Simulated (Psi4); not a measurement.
# r2SCAN/aug-cc-pVDZ run of [BF4]− (tetrafluoroborate)

What is the vertical ionisation energy of [BF4]− (tetrafluoroborate) at r2SCAN/aug-cc-pVDZ? 

The results are computed with Psi4 1.11.

1 further run of the same task is left out (set aside as unsound or not needed).

## (1) The structure to begin with

[BF4]−: 5 atoms, total charge -1, spin state singlet. As SMILES, `F[B-](F)(F)F`. Geometry: relaxed at PBE0-D4/def2-TZVPD.

Bond lengths: F1–B2 1.406 Å, B2–F3 1.406 Å, B2–F4 1.406 Å, B2–F5 1.406 Å. Angles: F1–B2–F3 109.5°, F1–B2–F4 109.5°, F1–B2–F5 109.5°, F3–B2–F4 109.5°, F3–B2–F5 109.5°, F4–B2–F5 109.5°.

## (2) Energy and forces at r2SCAN/aug-cc-pVDZ

bf4.dat

```
memory 2.2 GB

molecule m {
  -1 1
  F
  B 1 1.405636
  F 2 1.405808 1 109.47353
  F 2 1.405852 1 109.47628 3 119.99852
  F 2 1.405856 1 109.47667 3 -120.00072
  symmetry c1
}

set {
  reference rks
  puream true
  e_convergence 1e-09
  d_convergence 1e-08
  scf_type pk
  dft_radial_points 99
  dft_spherical_points 590
}

energy_value, wavefunction = gradient("r2scan/aug-cc-pVDZ", return_wfn=True)
oeprop(wavefunction, "QUADRUPOLE", "LOWDIN_CHARGES", "DIPOLE", title="R2SCAN")
```

Command:

```bash
psi4 bf4.dat bf4.out -n 1
```

bf4.out:

```text
[...]
  Running in c1 symmetry.
[...]
  Nuclear repulsion =  179.786651937068939
[...]
  Multiplicity = 1
[...]
  Nalpha       = 21
  Nbeta        = 21
[...]
    Number of basis functions: 115
[...]
   @RKS iter   1:  -424.18863774655279   -6.12823e-01   6.91058e-03 ADIIS/DIIS
[...]
   @RKS iter   9:  -424.40502524361375   -7.44649e-12   2.21849e-09 DIIS
[...]
    Orbital Energies [Eh]
    ---------------------
    Doubly Occupied:
       1A    -24.266755     2A    -24.266708     3A    -24.266691
       4A    -24.266686     5A     -6.544101     6A     -0.960595
       7A     -0.906859     8A     -0.906793     9A     -0.906783
      10A     -0.315389    11A     -0.256167    12A     -0.256140
      13A     -0.256136    14A     -0.168519    15A     -0.168516
      16A     -0.149392    17A     -0.149380    18A     -0.149379
      19A     -0.114982    20A     -0.114980    21A     -0.114959
[...]
  @RKS Final Energy:  -424.40502524361375
   => Energetics <=
    Nuclear Repulsion Energy =            179.7866519370689389
    One-Electron Energy =                -959.5968352767089300
    Two-Electron Energy =                 401.5266062501553392
    DFT Exchange-Correlation Energy =     -46.1214481541291406
    Empirical Dispersion Energy =           0.0000000000000000
    VV10 Nonlocal Energy =                  0.0000000000000000
    Total Energy =                       -424.4050252436137498
[...]
  -Total Gradient:
     Atom            X                  Y                   Z
    ------   -----------------  -----------------  -----------------
       1       -0.000005955242    -0.000010811782     0.012341332094
       2       -0.000000516021    -0.000013011743    -0.000103902926
       3       -0.000009636967     0.011609976326    -0.004102486448
       4       -0.010038597566    -0.005788907110    -0.004098730212
       5        0.010026218166    -0.005795401708    -0.004089745289
[...]
 Multipole Moments:
 ------------------------------------------------------------------------------------
     Multipole            Electronic (a.u.)      Nuclear  (a.u.)        Total (a.u.)
 ------------------------------------------------------------------------------------
 L = 1.  Multiply by 2.5417464519 to convert [e a0] to [Debye]
 Dipole X            :         -0.0000276            0.0000022           -0.0000254
 Dipole Y            :         -0.0000681            0.0000004           -0.0000678
 Dipole Z            :         -0.0005676            0.0000444           -0.0005232
 Magnitude           :                                                    0.0005282
 L = 2.  Multiply by 1.3450342976 to convert [e a0^2] to [Debye ang]
 Quadrupole XX       :       -108.4065559           84.6904776          -23.7160783
 Quadrupole XY       :          0.0011298           -0.0011054            0.0000244
[...]
```

It took 77 s on 1 thread of Intel Xeon Platinum 8259CL at 2.50GHz (Skylake/Cascade Lake), shared host; peak memory 0.79 GiB.

## (3) Doublet neutral BF4, same level

bf4.inp

```
memory 2200 MB

molecule {
  0 2
  F     -0.057100    -0.040200     1.404000
  B      0.000000     0.000000     0.000100
  F      0.948900    -0.931000    -0.457200
  F     -1.262500    -0.319100    -0.529700
  F      0.370700     1.290300    -0.417200
  units angstrom
  symmetry c1
}

set reference uks
set puream true
set e_convergence 1e-09
set d_convergence 1e-08
set scf_type pk
set dft_radial_points 99
set dft_spherical_points 590
set maxiter 100

e, wfn = gradient("r2scan/aug-cc-pVDZ", return_wfn=True)
oeprop(wfn, "MAYER_INDICES", "MULLIKEN_CHARGES", "QUADRUPOLE")
```

Command:

```bash
psi4 -n 1 bf4.inp bf4.out
```

bf4.out, shortened:

```text
[...]
  Running in c1 symmetry.
[...]
  Nuclear repulsion =  179.786669064899513
[...]
  Multiplicity = 2
[...]
  Nalpha       = 21
  Nbeta        = 20
[...]
    Number of basis functions: 115
[...]
   @UKS iter   1:  -424.06079721210335   -4.84982e-01   4.49120e-03 DIIS/ADIIS
[...]
   @UKS iter  32:  -424.15492425805229   -2.67164e-12   4.68059e-09 DIIS
[...]
   @S^2 Observed:                7.531352463E-01
[...]
  @UKS Final Energy:  -424.15492425805229
   => Energetics <=
    Nuclear Repulsion Energy =            179.7866690648995132
    One-Electron Energy =                -947.2850821400927543
    Two-Electron Energy =                 389.0202367063741349
    DFT Exchange-Correlation Energy =     -45.6767478892332619
    Empirical Dispersion Energy =           0.0000000000000000
    VV10 Nonlocal Energy =                  0.0000000000000000
    Total Energy =                       -424.1549242580522900
[...]
  -Total Gradient:
     Atom            X                  Y                   Z
    ------   -----------------  -----------------  -----------------
       1       -0.005198232043    -0.001373036029     0.000878512445
       2       -0.000003723099    -0.000012019239     0.000044963335
       3        0.003543856840     0.003208219177    -0.002652093612
       4       -0.002963418141    -0.000847482895     0.004527083846
       5        0.004638247001    -0.000953527006    -0.002739193348
[...]
 Multipole Moments:
 ------------------------------------------------------------------------------------
     Multipole            Electronic (a.u.)      Nuclear  (a.u.)        Total (a.u.)
 ------------------------------------------------------------------------------------
 L = 1.  Multiply by 2.5417464519 to convert [e a0] to [Debye]
 Dipole X            :         -0.0000582           -0.0000000           -0.0000582
 Dipole Y            :         -0.0000139            0.0000000           -0.0000139
 Dipole Z            :         -0.0000453           -0.0000444           -0.0000898
 Magnitude           :                                                    0.0001079
 L = 2.  Multiply by 1.3450342976 to convert [e a0^2] to [Debye ang]
 Quadrupole XX       :       -103.7099446           84.6876854          -19.0222592
 Quadrupole XY       :         -0.0352601            0.0015260           -0.0337341
[...]
  Mulliken Charges: (a.u.)
   Center  Symbol    Alpha    Beta     Spin     Total
[...]
```

It took 4.5 min on 1 thread of Intel Xeon Platinum 8259CL at 2.50GHz (Skylake/Cascade Lake), shared host; peak memory 0.79 GiB.

## (4) What came out

At r2SCAN/aug-cc-pVDZ:

| quantity | value |
| --- | --- |
| singlet [BF4]−: total energy | -424.40503 Eh |
| singlet [BF4]−: HOMO energy | -3.13 eV |
| singlet [BF4]−: LUMO energy | 4.48 eV |
| singlet [BF4]−: HOMO–LUMO gap (to an unbound level, set by the basis) | 7.60 eV |
| singlet [BF4]−: largest force on an atom | 0.635 eV/Å |
| doublet neutral BF4: total energy | -424.15492 Eh |
| doublet neutral BF4: dipole moment | 0.00 D |
| doublet neutral BF4: HOMO energy (highest over α and β) | -10.79 eV |
| doublet neutral BF4: LUMO energy (lowest over α and β) | -10.53 eV |
| doublet neutral BF4: ⟨S²⟩ | 0.753 |
| doublet neutral BF4: largest force on an atom | 0.282 eV/Å |
| vertical detachment energy (to the doublet neutral) | 6.806 eV |

In words: Removing an electron at fixed nuclei costs 6.81 eV (657 kJ/mol). The largest force (singlet [BF4]−) is 0.63 eV/Å: the shape isn't a stationary point for this species at this level. −ε(HOMO) before ionisation, 3.13 eV, is 3.68 eV below this ionisation energy. Mulliken charges (doublet neutral BF4) run from -0.32 on F1 to +1.29 on B2; in a basis this large or diffuse they mean little.
